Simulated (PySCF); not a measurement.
# CsI⁺: the SCF solver's settings

Aim: find out which solver settings change the answer for CsI⁺.

Program: PySCF 2.14.0. Level of theory: method and basis as typed in the scripts. These are calculated values, not measurements.

7 further runs of the same task are left out: 2 for a known fault of the program, 5 that didn't finish.

## (1) The starting structure

CsI⁺: 2 atoms, charge 1, spin multiplicity 2.

Bond lengths: Cs1–I2 3.362 Å.

## (2) Base script

input.py

```python
from pyscf import gto, scf
from pyscf.hessian import thermo

mol = gto.M(
    atom='Cs 0 0 0; I 0 0 3.362',
    basis='crenbl',
    ecp={'Cs': 'crenbl', 'I': 'crenbl'},
    charge=1,
    spin=1,
    symmetry=True,
    verbose=4,
)
mf = scf.UHF(mol)
mf.kernel()
hess = mf.Hessian().kernel()
print('wavenumber (cm^-1) =', thermo.harmonic_analysis(mol, hess)['freq_wavenumber'].round(1))
mf.dip_moment()
print('orbital energies (hartree):', [e[max(0, n-3):n+3].round(4) for e, n in zip(mf.mo_energy, mol.nelec)])
```

On the command line:

```
> python input.py
```

Its log is not repeated here.

Base result: E(SCF) = -129.154536 Eh, 10 cycles, ⟨S²⟩ = 0.754, wavenumbers 109 cm⁻¹.

The bond length is a typed value, not an optimised one, so the wavenumber is not that of the minimum. The dipole of an ion depends on the origin.

## (3) Smearing width 0.005 hartree

Edit 1 changes smearing width: none → 0.005 hartree; step after the SCF: frequency → none.

input.py

```python
from pyscf import gto, scf

mol = gto.M(
    atom='Cs 0 0 0; I 0 0 3.362',
    basis='crenbl',
    ecp={'Cs': 'crenbl', 'I': 'crenbl'},
    charge=1,
    spin=1,
    symmetry=True,
    verbose=4,
)
mf = scf.UHF(mol)
mf = scf.addons.smearing_(mf, sigma=0.005, method='fermi')
mf.kernel()
mf.dip_moment()
print('orbital energies (hartree):', [e[max(0, n-3):n+3].round(4) for e, n in zip(mf.mo_energy, mol.nelec)])
```

On the command line:

```
> python input.py
```

Output:

```text
PySCF version 2.14.0

[INPUT] verbose = 4
[INPUT] num. atoms = 2
[INPUT] num. electrons = 25
[INPUT] charge = 1
[INPUT] spin (= nelec alpha-beta = 2S) = 1
[INPUT] symmetry True subgroup None
[INPUT] Mole.unit = angstrom
[INPUT] Symbol           X                Y                Z      unit          X                Y                Z       unit  Magmom
[INPUT]  1 Cs     0.000000000000   0.000000000000   0.000000000000 AA    0.000000000000   0.000000000000   0.000000000000 Bohr   0.0
[INPUT]  2 I      0.000000000000   0.000000000000   3.362000000000 AA    0.000000000000   0.000000000000   6.353259230788 Bohr   0.0

nuclear repulsion = 24.0821276831529
point group symmetry = Coov
symmetry origin: [0.         0.         3.11780314]
symmetry axis x: [1. 0. 0.]
symmetry axis y: [0. 1. 0.]
symmetry axis z: [0. 0. 1.]
num. orbitals of irrep A1 = 24
num. orbitals of irrep E1x = 16
num. orbitals of irrep E1y = 16
num. orbitals of irrep E2x = 8
num. orbitals of irrep E2y = 8
number of shells = 24
number of NR pGTOs = 72
number of NR cGTOs = 72
basis = crenbl
ecp = {'Cs': 'crenbl', 'I': 'crenbl'}

******** <class 'pyscf.scf.smearing.SmearingSymAdaptedUHF'> ********
method = SmearingSymAdaptedUHF
initial guess = minao
damping factor = 0
level_shift factor = 0
DIIS = <class 'pyscf.scf.diis.CDIIS'>
diis_start_cycle = 1
diis_space = 8
diis_damp = 0
SCF conv_tol = 1e-09
SCF conv_tol_grad = None
SCF max_cycles = 50
direct_scf = True
direct_scf_tol = 1e-13
number electrons alpha = 13  beta = 12
Freeze 0 electrons in irreps []
    25 free electrons in irreps A1 E1x E1y E2x E2y
Set gradient conv threshold to 3.16228e-05
init E= -113.261606881456
    sigma = 0.005  Optimized mu = -0.855031558084  entropy = 1.56306748676
    Total E(T) = -128.61917325762  Free energy = -128.626988595054  E0 = -128.623080926337
cycle= 1 E= -128.61917325762  delta_E= -15.4  |g|= 2.37  |ddm|= 17.9
    sigma = 0.005  Optimized mu = -0.296518503226  entropy = 1.38629635355
    Total E(T) = -128.998754096333  Free energy = -129.0056855781  E0 = -129.002219837217
cycle= 2 E= -128.998754096333  delta_E= -0.38  |g|= 0.973  |ddm|= 7.88
    sigma = 0.005  Optimized mu = -0.420325349663  entropy = 1.38629436263
    Total E(T) = -129.054521699033  Free energy = -129.061453170846  E0 = -129.057987434939
cycle= 3 E= -129.054521699033  delta_E= -0.0558  |g|= 0.0288  |ddm|= 2.27
    sigma = 0.005  Optimized mu = -0.414234130273  entropy = 1.38629436139
    Total E(T) = -129.054910010764  Free energy = -129.06184148257  E0 = -129.058375746667
cycle= 4 E= -129.054910010764  delta_E= -0.000388  |g|= 0.00758  |ddm|= 0.073
    sigma = 0.005  Optimized mu = -0.413237450836  entropy = 1.3862943614
    Total E(T) = -129.054927623413  Free energy = -129.06185909522  E0 = -129.058393359317
cycle= 5 E= -129.054927623413  delta_E= -1.76e-05  |g|= 0.00113  |ddm|= 0.0122
    sigma = 0.005  Optimized mu = -0.413154874952  entropy = 1.3862943614
    Total E(T) = -129.054928923535  Free energy = -129.061860395342  E0 = -129.058394659438
cycle= 6 E= -129.054928923535  delta_E= -1.3e-06  |g|= 0.000364  |ddm|= 0.0047
    sigma = 0.005  Optimized mu = -0.413155938541  entropy = 1.3862943614
    Total E(T) = -129.05492894217  Free energy = -129.061860413977  E0 = -129.058394678073
cycle= 7 E= -129.05492894217  delta_E= -1.86e-08  |g|= 4.79e-05  |ddm|= 0.000623
    sigma = 0.005  Optimized mu = -0.413155664898  entropy = 1.3862943614
    Total E(T) = -129.054928943226  Free energy = -129.061860415033  E0 = -129.05839467913
cycle= 8 E= -129.054928943226  delta_E= -1.06e-09  |g|= 9.09e-06  |ddm|= 0.000354
    sigma = 0.005  Optimized mu = -0.41315565556  entropy = 1.3862943614
    Total E(T) = -129.054928943252  Free energy = -129.061860415059  E0 = -129.058394679155
cycle= 9 E= -129.054928943252  delta_E= -2.56e-11  |g|= 2.76e-06  |ddm|= 2.64e-05
    sigma = 0.005  Optimized mu = -0.413155958943  entropy = 1.3862943614
    Total E(T) = -129.054928943254  Free energy = -129.061860415061  E0 = -129.058394679158
Extra cycle  E= -129.054928943254  delta_E= -2.27e-12  |g|= 8.07e-07  |ddm|= 3e-06
converged SCF energy = -129.054928943254  <S^2> = -1.4210855e-14  2S+1 = 1

WARN: System has nonzero charge 1; the dipole moment is origin-dependent.
Location of origin: [0. 0. 0.]

Dipole moment(X, Y, Z, Debye):  0.00000,  0.00000,  0.98218
orbital energies (hartree): [array([-0.5467, -0.5467, -0.4132, -0.1182, -0.0805, -0.0805]), array([-0.863 , -0.5467, -0.5467, -0.4132, -0.1182, -0.0805])]
```

Wall time 1.4 s (1 thread, shared host).

Result: E(SCF) = -129.054929 Eh, 9 cycles, ⟨S²⟩ = 0.000.

Smearing with one chemical potential does not keep the typed spin. The bond length is a typed value, not an optimised one. The energy is that at the smeared occupations, without the entropy term. Smearing with one chemical potential need not keep the typed spin, and ⟨S²⟩ has no meaning at fractional occupations. Both spins end with the same levels: the smearing has lost the typed open shell.

## (4) Initial guess atom

Edit 2 changes initial guess: minao → atom.

input.py: that of step 2 with these lines changed.

```diff
@@ -13,2 +13,3 @@
 mf = scf.UHF(mol)
+mf.init_guess = 'atom'
 mf.kernel()
```

On the command line:

```
> python input.py
```

Output:

```text
[lines on the frontier levels of each cycle are left out]
[... 30 set-up lines left out, the same as in an earlier log ...]
******** <class 'pyscf.scf.uhf_symm.SymAdaptedUHF'> ********
method = SymAdaptedUHF
initial guess = atom
[... 15 set-up lines left out, the same as in an earlier log ...]
Spherically averaged atomic HF for {'Cs', 'I'}
[... 1 set-up line left out, the same as in an earlier log ...]
******** <class 'pyscf.scf.atom_hf.AtomSphAverageRHF'> ********
method = AtomSphAverageRHF
[... 12 set-up lines left out, the same as in an earlier log ...]
atom = Cs
[... 1 set-up line left out, the same as in an earlier log ...]
Initial guess from minao.
init E= -13.520725502461
cycle= 1 E= -19.8067751598326  delta_E= -6.29  |g|=    0  |ddm|= 15.4
cycle= 2 E= -19.8241958166009  delta_E= -0.0174  |g|=    0  |ddm|= 0.945
cycle= 3 E= -19.8243632254438  delta_E= -0.000167  |g|=    0  |ddm|= 0.243
cycle= 4 E= -19.8243684505182  delta_E= -5.23e-06  |g|=    0  |ddm|= 0.0501
cycle= 5 E= -19.8243686200175  delta_E= -1.69e-07  |g|=    0  |ddm|= 0.00832
cycle= 6 E= -19.8243686246278  delta_E= -4.61e-09  |g|=    0  |ddm|= 0.00159
cycle= 7 E= -19.8243686246295  delta_E= -1.69e-12  |g|=    0  |ddm|= 3.1e-05
Extra cycle  E= -19.8243686246295  delta_E= 3.55e-14  |g|=    0  |ddm|= 2.1e-06
Atomic HF for atom  Cs  converged. SCF energy = -19.8243686246295

******** <class 'pyscf.scf.atom_hf.AtomSphAverageRHF'> ********
method = AtomSphAverageRHF
initial guess = minao
damping factor = 0
level_shift factor = 0
DIIS = <class 'pyscf.scf.diis.CDIIS'>
diis_start_cycle = 1
diis_space = 8
diis_damp = 0
SCF conv_tol = 1e-09
SCF conv_tol_grad = None
SCF max_cycles = 50
direct_scf = True
direct_scf_tol = 1e-13
atom = I
Set gradient conv threshold to 3.16228e-05
Initial guess from minao.
init E= -99.7363043218558
cycle= 1 E= -108.967160715674  delta_E= -9.23  |g|=    0  |ddm|= 18.5
cycle= 2 E= -109.255066653348  delta_E= -0.288  |g|=    0  |ddm|= 11.1
cycle= 3 E= -109.288396639762  delta_E= -0.0333  |g|=    0  |ddm|= 2.23
cycle= 4 E= -109.288400276094  delta_E= -3.64e-06  |g|=    0  |ddm|= 0.00564
cycle= 5 E= -109.288400285546  delta_E= -9.45e-09  |g|=    0  |ddm|= 0.00199
cycle= 6 E= -109.28840028569  delta_E= -1.44e-10  |g|=    0  |ddm|= 0.000459
Extra cycle  E= -109.288400285693  delta_E= -2.2e-12  |g|=    0  |ddm|= 7.55e-05
Atomic HF for atom  I  converged. SCF energy = -109.288400285693

init E= -129.192194350215

cycle= 1 E= -129.141508423526  delta_E= 0.0507  |g|= 0.102  |ddm|= 1.69
cycle= 2 E= -129.153400006248  delta_E= -0.0119  |g|= 0.0317  |ddm|= 0.373
cycle= 3 E= -129.154454857637  delta_E= -0.00105  |g|= 0.00927  |ddm|= 0.167
cycle= 4 E= -129.15452565886  delta_E= -7.08e-05  |g|= 0.00254  |ddm|= 0.0488
cycle= 5 E= -129.154534096175  delta_E= -8.44e-06  |g|= 0.000897  |ddm|= 0.028
cycle= 6 E= -129.154535515023  delta_E= -1.42e-06  |g|= 0.000254  |ddm|= 0.0139
cycle= 7 E= -129.154535629376  delta_E= -1.14e-07  |g|= 6.66e-05  |ddm|= 0.0031
cycle= 8 E= -129.154535637291  delta_E= -7.91e-09  |g|= 1.59e-05  |ddm|= 0.000528
cycle= 9 E= -129.154535637651  delta_E= -3.6e-10  |g|= 4.01e-06  |ddm|= 0.000114
Extra cycle  E= -129.154535637668  delta_E= -1.74e-11  |g|= 1.85e-06  |ddm|= 2.52e-05
converged SCF energy = -129.154535637668  <S^2> = 0.75433464  2S+1 = 2.00433
wavenumber (cm^-1) = [109.3]

WARN: System has nonzero charge 1; the dipole moment is origin-dependent.
Location of origin: [0. 0. 0.]

Dipole moment(X, Y, Z, Debye):  0.00000,  0.00000,  0.96235
orbital energies (hartree): [array([-0.6122, -0.5532, -0.5532, -0.1189, -0.0806, -0.0806]), array([-0.8621, -0.5299, -0.5299, -0.2166, -0.1168, -0.0804])]
```

Run time: 13 s. Hardware: 1 thread, shared host.

This run: E(SCF) = -129.154536 Eh (no change), 9 cycles, ⟨S²⟩ = 0.754, wavenumbers 109 cm⁻¹.

## (5) Smearing width 0.01 hartree

Edit 3 changes smearing width: none → 0.01 hartree; step after the SCF: frequency → none.

input.py

```python
from pyscf import gto, scf

mol = gto.M(
    atom='Cs 0 0 0; I 0 0 3.362',
    basis='crenbl',
    ecp={'Cs': 'crenbl', 'I': 'crenbl'},
    charge=1,
    spin=1,
    symmetry=True,
    verbose=4,
)
mf = scf.UHF(mol)
mf = scf.addons.smearing_(mf, sigma=0.01, method='fermi')
mf.kernel()
mf.dip_moment()
print('orbital energies (hartree):', [e[max(0, n-3):n+3].round(4) for e, n in zip(mf.mo_energy, mol.nelec)])
```

On the command line:

```
> python input.py
```

Output:

```text
[... 48 set-up lines left out, the same as in an earlier log ...]
init E= -113.261606881456
    sigma = 0.01  Optimized mu = -0.850896178416  entropy = 2.1865730526
    Total E(T) = -128.61837198597  Free energy = -128.640237716496  E0 = -128.629304851233
cycle= 1 E= -128.61837198597  delta_E= -15.4  |g|= 2.36  |ddm|= 17.9
    sigma = 0.01  Optimized mu = -0.321045706265  entropy = 1.46817083733
    Total E(T) = -129.002012643497  Free energy = -129.016694351871  E0 = -129.009353497684
cycle= 2 E= -129.002012643497  delta_E= -0.384  |g|= 0.944  |ddm|= 7.77
    sigma = 0.01  Optimized mu = -0.428001886884  entropy = 1.3869092124
    Total E(T) = -129.054599786635  Free energy = -129.068468878759  E0 = -129.061534332697
cycle= 3 E= -129.054599786635  delta_E= -0.0526  |g|= 0.0266  |ddm|= 2.17
    sigma = 0.01  Optimized mu = -0.414137105934  entropy = 1.38638186891
    Total E(T) = -129.054913901551  Free energy = -129.06877772024  E0 = -129.061845810896
cycle= 4 E= -129.054913901551  delta_E= -0.000314  |g|= 0.00612  |ddm|= 0.0578
    sigma = 0.01  Optimized mu = -0.41326225213  entropy = 1.38638659477
    Total E(T) = -129.054927391827  Free energy = -129.068791257775  E0 = -129.061859324801
cycle= 5 E= -129.054927391827  delta_E= -1.35e-05  |g|= 0.000978  |ddm|= 0.0116
    sigma = 0.01  Optimized mu = -0.413187159653  entropy = 1.38638584619
    Total E(T) = -129.054928078088  Free energy = -129.068791936549  E0 = -129.061860007319
cycle= 6 E= -129.054928078088  delta_E= -6.86e-07  |g|= 0.000252  |ddm|= 0.00346
    sigma = 0.01  Optimized mu = -0.413159387781  entropy = 1.38638548872
    Total E(T) = -129.054928094711  Free energy = -129.068791949598  E0 = -129.061860022154
cycle= 7 E= -129.054928094711  delta_E= -1.66e-08  |g|= 5.19e-05  |ddm|= 0.000775
    sigma = 0.01  Optimized mu = -0.413154728252  entropy = 1.38638546545
    Total E(T) = -129.054928095681  Free energy = -129.068791950335  E0 = -129.061860023008
cycle= 8 E= -129.054928095681  delta_E= -9.7e-10  |g|= 4.55e-06  |ddm|= 0.00036
    sigma = 0.01  Optimized mu = -0.41315650269  entropy = 1.38638548971
    Total E(T) = -129.054928095453  Free energy = -129.06879195035  E0 = -129.061860022901
Extra cycle  E= -129.054928095453  delta_E= 2.28e-10  |g|= 1.58e-06  |ddm|= 1.24e-05
converged SCF energy = -129.054928095453  <S^2> = -4.9737992e-14  2S+1 = 1

WARN: System has nonzero charge 1; the dipole moment is origin-dependent.
Location of origin: [0. 0. 0.]

Dipole moment(X, Y, Z, Debye):  0.00000,  0.00000,  0.98219
orbital energies (hartree): [array([-0.5467, -0.5467, -0.4132, -0.1182, -0.0805, -0.0805]), array([-0.863 , -0.5467, -0.5467, -0.4132, -0.1182, -0.0805])]
```

Run time: 1.4 s. Hardware: 1 thread, shared host.

This run: E(SCF) = -129.054928 Eh, 8 cycles, ⟨S²⟩ = 0.000.

Smearing with one chemical potential does not keep the typed spin. The bond length is a typed value, not an optimised one. The energy is that at the smeared occupations, without the entropy term. Smearing with one chemical potential need not keep the typed spin, and ⟨S²⟩ has no meaning at fractional occupations. Both spins end with the same levels: the smearing has lost the typed open shell.

## (6) Damping 0.8

Edit 4 changes damping: none → 0.8.

input.py: that of step 2 with these lines changed.

```diff
@@ -13,2 +13,4 @@
 mf = scf.UHF(mol)
+mf.damp = 0.8
+mf.diis_start_cycle = 8
 mf.kernel()
```

On the command line:

```
> python input.py
```

Output, cut to the lines that bear on the results:

```text
[lines on the frontier levels of each cycle are left out]
[... 33 set-up lines left out, the same as in an earlier log ...]
damping factor = 0.8
[... 2 set-up lines left out, the same as in an earlier log ...]
diis_start_cycle = 8
[... 11 set-up lines left out, the same as in an earlier log ...]
init E= -113.261606881456

cycle= 1 E= -128.704509715857  delta_E= -15.4  |g|= 1.24  |ddm|= 17.9
cycle= 2 E= -128.935318100261  delta_E= -0.231  |g|= 0.913  |ddm|= 1.66
cycle= 3 E= -129.034933443994  delta_E= -0.0996  |g|= 0.683  |ddm|= 1.15
cycle= 4 E= -129.087189933121  delta_E= -0.0523  |g|= 0.514  |ddm|= 0.827
cycle= 5 E= -129.116052899817  delta_E= -0.0289  |g|= 0.388  |ddm|=  0.6
cycle= 6 E= -129.132287163426  delta_E= -0.0162  |g|= 0.294  |ddm|= 0.436
cycle= 7 E= -129.141513055741  delta_E= -0.00923  |g|= 0.224  |ddm|= 0.316
cycle= 8 E= -129.153453285377  delta_E= -0.0119  |g|= 0.0677  |ddm|= 1.13
cycle= 9 E= -129.154418907485  delta_E= -0.000966  |g|= 0.0217  |ddm|= 0.433
cycle= 10 E= -129.154526752908  delta_E= -0.000108  |g|= 0.00232  |ddm|= 0.0723
cycle= 11 E= -129.154535089538  delta_E= -8.34e-06  |g|= 0.000549  |ddm|= 0.0186
cycle= 12 E= -129.1545355805  delta_E= -4.91e-07  |g|= 0.000168  |ddm|= 0.00609
cycle= 13 E= -129.154535631075  delta_E= -5.06e-08  |g|= 6.56e-05  |ddm|= 0.00194
cycle= 14 E= -129.154535637329  delta_E= -6.25e-09  |g|= 1.41e-05  |ddm|= 0.000572
cycle= 15 E= -129.154535637664  delta_E= -3.34e-10  |g|= 2.65e-06  |ddm|= 0.000117
Extra cycle  E= -129.154535637671  delta_E= -7.65e-12  |g|= 1.21e-06  |ddm|= 1.55e-05
converged SCF energy = -129.154535637671  <S^2> = 0.75433459  2S+1 = 2.0043299
wavenumber (cm^-1) = [109.3]

WARN: System has nonzero charge 1; the dipole moment is origin-dependent.
Location of origin: [0. 0. 0.]

Dipole moment(X, Y, Z, Debye):  0.00000,  0.00000,  0.96236
orbital energies (hartree): [array([-0.6122, -0.5532, -0.5532, -0.1189, -0.0806, -0.0806]), array([-0.8621, -0.5299, -0.5299, -0.2166, -0.1168, -0.0804])]
```

Wall time 13 s (1 thread, shared host).

Result: E(SCF) = -129.154536 Eh (no change), 15 cycles, ⟨S²⟩ = 0.754, wavenumbers 109 cm⁻¹.

The script also starts DIIS later, which adds to the count of cycles.

## (7) Comparison

| run | E(SCF) (hartree) | from base (eV) | cycles | gap, α spin (eV) | after the SCF |
| --- | --- | --- | --- | --- | --- |
| base | -129.154536 | 0 | 10 | 11.82 | highest mode 109 cm⁻¹ |
| smearing width 0.005 hartree | -129.054929 | not comparable | 9 | n/a | n/a |
| initial guess atom | -129.154536 | 0.0000 | 9 | 11.82 | highest mode 109 cm⁻¹ |
| smearing width 0.01 hartree | -129.054928 | not comparable | 8 | n/a | n/a |
| damping 0.8 | -129.154536 | 0.0000 | 15 | 11.82 | highest mode 109 cm⁻¹ |

Wall time on 1 thread, shared host, start-up included: base 13 s; smearing width 0.005 hartree 1.4 s; initial guess atom 13 s; smearing width 0.01 hartree 1.4 s; damping 0.8 13 s.

Distance from each run's final energy (log10 hartree) by cycle:

| run | cycle 1 | cycle 2 | cycle 3 | cycle 5 | cycle 8 | cycle 12 |
| --- | --- | --- | --- | --- | --- | --- |
| base | -0.3 | -1.3 | -2.7 | -5.0 | -7.9 | done |
| smearing width 0.005 hartree | -0.4 | -1.3 | -3.4 | -5.9 | -10.6 | done |
| initial guess atom | -1.9 | -2.9 | -4.1 | -5.8 | -9.4 | done |
| smearing width 0.01 hartree | -0.4 | -1.3 | -3.5 | -6.2 | -9.6 | done |
| damping 0.8 | -0.3 | -0.7 | -0.9 | -1.4 | -3.0 | -7.2 |

**Reading.** The SCF energy stays the same, to the digits that matter, with initial guess atom or damping 0.8. The base needs 10 cycles and the run with damping 0.8 needs 15.
